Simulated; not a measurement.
# PbSe: band gap under strain, part 2 of 2

Plane waves, PAW. The steps go on from the part before.

**8. +2.4 % biaxial strain in x and y, z held: PBE**

The symmetry is I4/mmm (No. 139, tetragonal); a = 4.474 Å, c = 6.177 Å in the conventional setting, 30.92 Å³ an atom. Pb has 6 Se at 3.09–3.16 Å; Se has 6 Pb at 3.09–3.16 Å.

input.yaml

```yaml
crystal:
  lattice:
    - [0.0, 3.1637576841, 3.0887022202]
    - [3.1637576841, 0.0, 3.0887022202]
    - [3.1637576841, 3.1637576841, 0.0]
  atoms:
    - { symbol: Pb, position: [0.0, 0.0, 0.0] }
    - { symbol: Se, position: [0.5, 0.5, 0.5] }
kpoints:
  mp_grid: { grid: [8, 8, 8] }
  band_path:
    path:
      - [0.0, 0.0, 0.0]
      - [0.5, 0.0, 0.5]
      - [0.625, 0.25, 0.625]
      - [0.375, 0.375, 0.75]
      - [0.5, 0.5, 0.5]
      - [0.5, 0.25, 0.75]
    npoints: 1
hamiltonian:
  xc: pbe
scf:
  occupations: { method: fermi_dirac, width: 0.02 }
  n_extra_bands: 4
output:
  forces: true
  stress: true
  eigenvalues: true
```

The program printed:

```text
Warning: RAYON_NUM_THREADS=4 ignored (pool sized by the plan → 4); use --threads N
scf.n_extra_bands = 4 over 15 filled bands (N_el = 30.0): the run solves 19 bands
Engine: dft, aarch64-unknown-linux-gnu
Pseudopotentials: kind: paw
Pseudopotential: Pb, paw, valence charge 14, recommended cutoff 420 eV (normal), Pb.paw
Pseudopotential: Se, paw, valence charge 16, recommended cutoff 420 eV (normal), Se.paw
Functional definition: PBE
  parameter kappa = 0.804
  parameter beta = 0.06672455060314922
  exchange = pbe_x(kappa = kappa, mu = beta*pi^2/3)
  correlation = pbe_c(beta = beta)
Crystal: 2 atoms, lattice volume = 61.832 Å³
Basis set: ecut = 420 eV, 1235 PW (Γ), exchange–correlation on 60×60×60 points (8 copies of the dense FFT grid, shifted against one another)
Bands: 19, of which v1, the nominal top of the filled ones, is band 15 counted from 1 (14 counted from 0)
Symmetry: 16 space group operations
Space group: I4/mmm (ITA 139), of the structure as read, at distance tolerance 4.0e-5 Å
k-points: 59 of 512
Non-local potential: Pb, projectors of the file, l = 0: 2, l = 1: 2, l = 2: 2, l = 3: 2
Non-local potential: Se, projectors of the file, l = 0: 2, l = 1: 2, l = 2: 3, l = 3: 1
PAW form: soft (Blöchl's): semilocal exchange-correlation on the pseudo side does not see the compensation charge
PAW one-centre angular grid: Pb, 590 points (default); XC on 64 Gauss nodes
PAW one-centre angular grid: Se, 590 points (default); XC on 64 Gauss nodes
Initial density: superposition of atomic densities (neutral atoms: chi_scale 0, normalization atom), corrected by the library's trained network
Initial wavefunctions: pseudopotential atomic-orbital guess
Functional: x = pbe(κ = 0.804, μ = 0.2195149727645171), c = pbe(β = 0.06672455060314922)
SCF iter   1: F=—  HF=-17376.609985 eV  |F-HF|=—  |Δ(HF+E_count)|=         —  Δρ=6.27e-4  dr2=2.87e-4  ethr=1.77e-3  ⟨swp⟩=6.4  Hψ=5433  notcnv=0
preconditioner: auto → none  [insulator: Δε(μ)=0.502 eV  Ē_g=15.088 eV  σ=0.020 eV  W_gap=1.00  n_scr=14 (ndim 8)  ℏωp=21.1 eV  f_vac=0.029  D(μ)=0.00/eV (n_scr^D=0)  ε∞_Penn≈3.0]
SCF iter   2: F=—  HF=-17376.609156 eV  |F-HF|=—  |Δ(HF+E_count)|=   8.28e-4  Δρ=3.87e-4  dr2=5.23e-5  ethr=9.57e-7  ⟨swp⟩=2.5  Hψ=2678  notcnv=0
SCF iter   3: F=—  HF=-17376.609155 eV  |F-HF|=—  |Δ(HF+E_count)|=   1.74e-6  Δρ=1.93e-4  dr2=1.28e-5  ethr=1.74e-7  ⟨swp⟩=2.0  Hψ=2006  notcnv=0
SCF iter   4: F=—  HF=-17376.609171 eV  |F-HF|=—  |Δ(HF+E_count)|=   1.69e-5  Δρ=8.37e-5  dr2=5.93e-6  ethr=4.26e-8  ⟨swp⟩=2.0  Hψ=1711  notcnv=0
SCF iter   5: F=—  HF=-17376.609169 eV  |F-HF|=—  |Δ(HF+E_count)|=   2.38e-6  Δρ=2.24e-5  dr2=3.31e-7  ethr=1.98e-8  ⟨swp⟩=2.0  Hψ=1690  notcnv=0
SCF iter   6: F=-17376.609169 eV  HF=-17376.609169 eV  |F-HF|=8.51e-10  |Δ(HF+E_count)|=   9.14e-8  Δρ=2.36e-6  dr2=1.63e-9  ethr=3.33e-10  ⟨swp⟩=5.9  Hψ=5241  notcnv=0
SCF 1 converged in 6 iterations: F = -17376.609169 eV  dr2 = 1.63e-9
NSCF: frozen V_eff on 6 k-points
SCF converged after 6 iterations
Free energy (F): -17376.609169 eV
Harris-Foulkes:  -17376.609169 eV  (|F-HF|=8.51e-10)
Internal energy: -17376.609169 eV  (E = F + TS)
E sigma→0 (E₀):  -17376.609169 eV
Entropy (-TS):   -0.000000 eV (-0.000 meV/atom)
Fermi energy:    8.061274 eV
--- Per-component energies (eV) ---
  E_band       = -453.219707
  E_kinetic    = 404.171127
  E_local      = -3648.614069  (includes V_loc(G=0)·N_el)
  E_nonlocal   = -245.909671
  E_hartree    = 1689.693752
  E_xc         = -324.892928
  E_vxc        = -230.268064  (∫ρ·V_xc dr)
  E_paw        = -12314.658982  (= ΣΔE_a)
  E_vpaw       = -111.985532  (= ΣTr[D̂ρ^β])
  E_aug_tail   = -0.000504  (compensation charges beyond the density's cutoff)
  E_ewald      = -2936.397895
  E_smearing   = -0.000000  (= −TS)
  E_closure    = -0.000000  (closes the sum)
  Σ components = -17376.609169   (vs F -17376.609169, Δ=0.00e0)
--- Forces (eV/Å), atoms counted from 1 ---
  atom   1  Pb    -0.00000000     0.00000000     0.00000000
  atom   2  Se     0.00000000     0.00000000     0.00000000
  max |Σ_I F_I| component: 7.89e-31 eV/Å
--- Stress (GPa, compression-positive) ---
       -1.931519       0.000000       0.000000
        0.000000      -1.931519       0.000000
        0.000000       0.000000       0.320535
  P = ⅓ Tr σ = -1.1808 GPa (-11.808 kbar)
--- Band table (eV; the first three rows and the last of 59) ---
  k-point 0: bands = ["-39.0857", "-39.0844", "-39.0834", "-39.0834", "-39.0827", "-8.8982", "-8.8930", "-8.8902", "-8.8902", "-8.8796", "-5.1455", "1.4399", "6.1552", "6.3630", "6.3630", "12.2192", "12.2192", "12.7375", "14.4794"]
  k-point 1: bands = ["-39.0857", "-39.0844", "-39.0834", "-39.0834", "-39.0827", "-8.8970", "-8.8949", "-8.8890", "-8.8868", "-8.8809", "-5.0430", "1.1383", "6.2501", "6.3882", "6.5174", "11.3529", "11.6583", "12.0358", "14.3325"]
  k-point 2: bands = ["-39.0857", "-39.0844", "-39.0834", "-39.0834", "-39.0827", "-8.9004", "-8.8963", "-8.8895", "-8.8782", "-8.8776", "-4.7648", "0.4446", "6.4074", "6.4653", "6.9334", "9.9990", "10.6864", "10.9468", "14.4894"]
  k-point 58: bands = ["-39.0857", "-39.0843", "-39.0834", "-39.0834", "-39.0828", "-8.9687", "-8.9120", "-8.8774", "-8.8556", "-8.8556", "-3.9192", "0.5340", "3.4344", "5.0361", "5.0361", "11.7949", "13.0934", "13.0934", "13.7703"]
```

It took 2.1 s on 4 threads of an Arm CPU, shared host; peak memory 0.38 GiB.

The PBE gap is 0.50 eV, direct at L.

Band energies at the special points (eV, zero at the top of v, the last band that the electrons fill by count):

```csv
point,v−1,v,c,c+1
Γ,-1.45,-1.45,4.41,4.41
X,-2.85,-2.61,4.07,5.14
U,-2.27,-2.02,3.34,4.01
K,-2.33,-2.13,3.35,3.91
L,-1.14,0.00,0.50,1.82
W,-3.66,-0.67,1.94,4.85
```

**9. +2.4 % biaxial strain in x and y, z held: r2SCAN**

input.yaml, as its differences from that of step 8:

```diff
@@ -20,5 +20,5 @@
 hamiltonian:
-  xc: pbe
+  xc: r2scan
 scf:
-  occupations: { method: fermi_dirac, width: 0.02 }
+  occupations: { method: fixed }
   n_extra_bands: 4
```

The program printed, shortened:

```text
Warning: RAYON_NUM_THREADS=4 ignored (pool sized by the plan → 4); use --threads N
scf.n_extra_bands = 4 over 15 filled bands (N_el = 30.0): the run solves 19 bands
[...]
[... 4 set-up lines as earlier in the session ...]
[...]
Crystal: 2 atoms, lattice volume = 61.832 Å³
Basis set: ecut = 500 eV, 1559 PW (Γ), exchange–correlation on 144×144×144 points (64 copies of the dense FFT grid, shifted against one another)
Bands: 19, of which v1, the nominal top of the filled ones, is band 15 counted from 1 (14 counted from 0)
[... 2 set-up lines as earlier in the session ...]
k-points: 59 of 512
[...]
SCF iter   6: F=-17400.305407 eV  HF=-17400.305407 eV  |F-HF|=3.13e-8  |Δ(HF+E_count)|=   2.78e-7  Δρ=1.41e-5  dr2=5.86e-8  dr2_τ=2.07e-9  ethr=3.33e-10  ⟨swp⟩=7.1  Hψ=6091  notcnv=0
[...]
NSCF: frozen V_eff on 6 k-points
SCF converged after 6 iterations
Free energy (F): -17400.305407 eV
[...]
E sigma→0 (E₀):  -17400.305407 eV
Fermi energy:    7.644599 eV
[...]
--- Forces (eV/Å), atoms counted from 1 ---
  atom   1  Pb    -0.00000000     0.00000000     0.00000000
  atom   2  Se     0.00000000    -0.00000000    -0.00000000
[...]
--- Stress (GPa, compression-positive) ---
       -2.900950       0.000000       0.000000
        0.000000      -2.900950       0.000000
        0.000000       0.000000      -0.625231
  P = ⅓ Tr σ = -2.1424 GPa (-21.424 kbar)
--- Band table (eV; the first three rows and the last of 59) ---
  k-point 0: bands = ["-40.0394", "-40.0376", "-40.0360", "-40.0360", "-40.0350", "-9.7314", "-9.7225", "-9.7225", "-9.7221", "-9.7076", "-5.8294", "1.2243", "5.8584", "6.0727", "6.0727", "12.3733", "12.3733", "12.9113", "14.7568"]
[...]
```

Run time: 4.3 s. Hardware: 4 threads of an Arm CPU, shared host; peak memory 0.59 GiB.

The r2SCAN gap is 0.79 eV, direct at L.

Stress along x, y, z: -2.90, -2.90, -0.63 GPa (compression positive).

**10. +2.4 % biaxial strain in x and y, z held: HSE06**

input.yaml, as its differences from that of step 9:

```diff
@@ -9,3 +9,3 @@
 kpoints:
-  mp_grid: { grid: [8, 8, 8] }
+  mp_grid: { grid: [6, 6, 6] }
   band_path:
@@ -20,3 +20,3 @@
 hamiltonian:
-  xc: r2scan
+  xc: hse06
 scf:
```

The program printed, shortened:

```text
Warning: output.stress: scf.convergence.dr2_threshold = 1e-7 eV (the SCF's general default) is looser than the 2e-10 eV advised for a printed stress (1e-10 eV for each atom of the cell: 2). What an SCF threshold leaves in a stress goes as its square root, and in the free energy as the [...]
Warning: output.stress: scf.exx.energy_threshold = 1e-6 eV is looser than the 2e-8 eV advised for a stress under a hybrid functional (1e-8 eV for each atom of the cell: 2). Every SCF of the exchange loop can meet its threshold on dr2 while the loop round them stops early: no threshold on [...]
Warning: RAYON_NUM_THREADS=4 ignored (pool sized by the plan → 4); use --threads N
scf.n_extra_bands = 4 over 15 filled bands (N_el = 30.0): the run solves 19 bands
[...]
[... 4 set-up lines as earlier in the session ...]
[...]
davidson cushion auto → on  (no smearing: the cushion is to keep the highest requested band from converging to the state above it; pin scf.eigensolver.cushion to override)
[...]
hybrid outer 2: dexx = +3.726e-7 eV, tail = 1.39e-8 eV, Δε = 1.97e-3 eV (about 5.90e-5 eV left of the loop's levels)
NSCF: frozen V_eff on 6 k-points
hybrid SCF converged: 2 outer / 11 inner (+3 warm-up), last move |dexx| = 3.73e-7 eV, tail = 1.39e-8 eV
Stability not checked: this state was not tested for a lower state beside it, because the functional holds exact exchange (a hybrid, or Hartree-Fock), whose exchange loop this test does not read (fock_operator; see scf.lower_state_search)
Free energy (F): -17381.715229 eV
Frozen-core exchange: fock
[...]
E sigma→0 (E₀):  -17381.715229 eV
Fermi energy:    7.511986 eV
[...]
--- Forces (eV/Å), atoms counted from 1 ---
  atom   1  Pb    -0.00000000     0.00000000     0.00000000
  atom   2  Se    -0.00000000     0.00000000    -0.00000000
[...]
--- Stress (GPa, compression-positive) ---
       -3.005242       0.000000       0.000000
        0.000000      -3.005242       0.000000
        0.000000       0.000000      -0.778483
  P = ⅓ Tr σ = -2.2630 GPa (-22.630 kbar)
--- Band table (eV; the first three rows and the last of 30) ---
  k-point 0: bands = ["-43.2537", "-43.2519", "-43.2502", "-43.2502", "-43.2493", "-10.9968", "-10.9920", "-10.9841", "-10.9835", "-10.9835", "-6.8068", "0.7979", "5.5659", "5.7965", "5.7965", "12.6822", "12.6822", "13.2243", "14.8224"]
[...]
```

Wall time 56 s (4 threads of an Arm CPU, shared host); peak memory 2 GiB.

The HSE06 gap is 0.94 eV, direct at L.

**11. Results**

What follows sums up all 2 parts.

Least gap in eV (negative: overlap):

| state | PBE | r2SCAN | HSE06 |
| --- | --- | --- | --- |
| +2.4 % biaxial strain in the (111) plane, free along [111] | 0.17 | 0.43 | 0.57 |
| -5.3 % strain along [111] alone | -0.15 | 0.10 | 0.20 |
| +2.4 % biaxial strain in x and y, z held | 0.50 | 0.79 | 0.94 |

In words: In PBE the gap is least under -5.3 % strain along [111] alone (-0.15 eV) and largest under +2.4 % biaxial strain in x and y, z held (0.50 eV). Under -5.3 % strain along [111] alone PBE gives no gap, or under 0.02 eV, while HSE06 has one. Spin-orbit coupling is left out of the table, though the cell holds Pb (Z = 82); in an element this heavy it can shift bands and gaps by tenths of an eV.
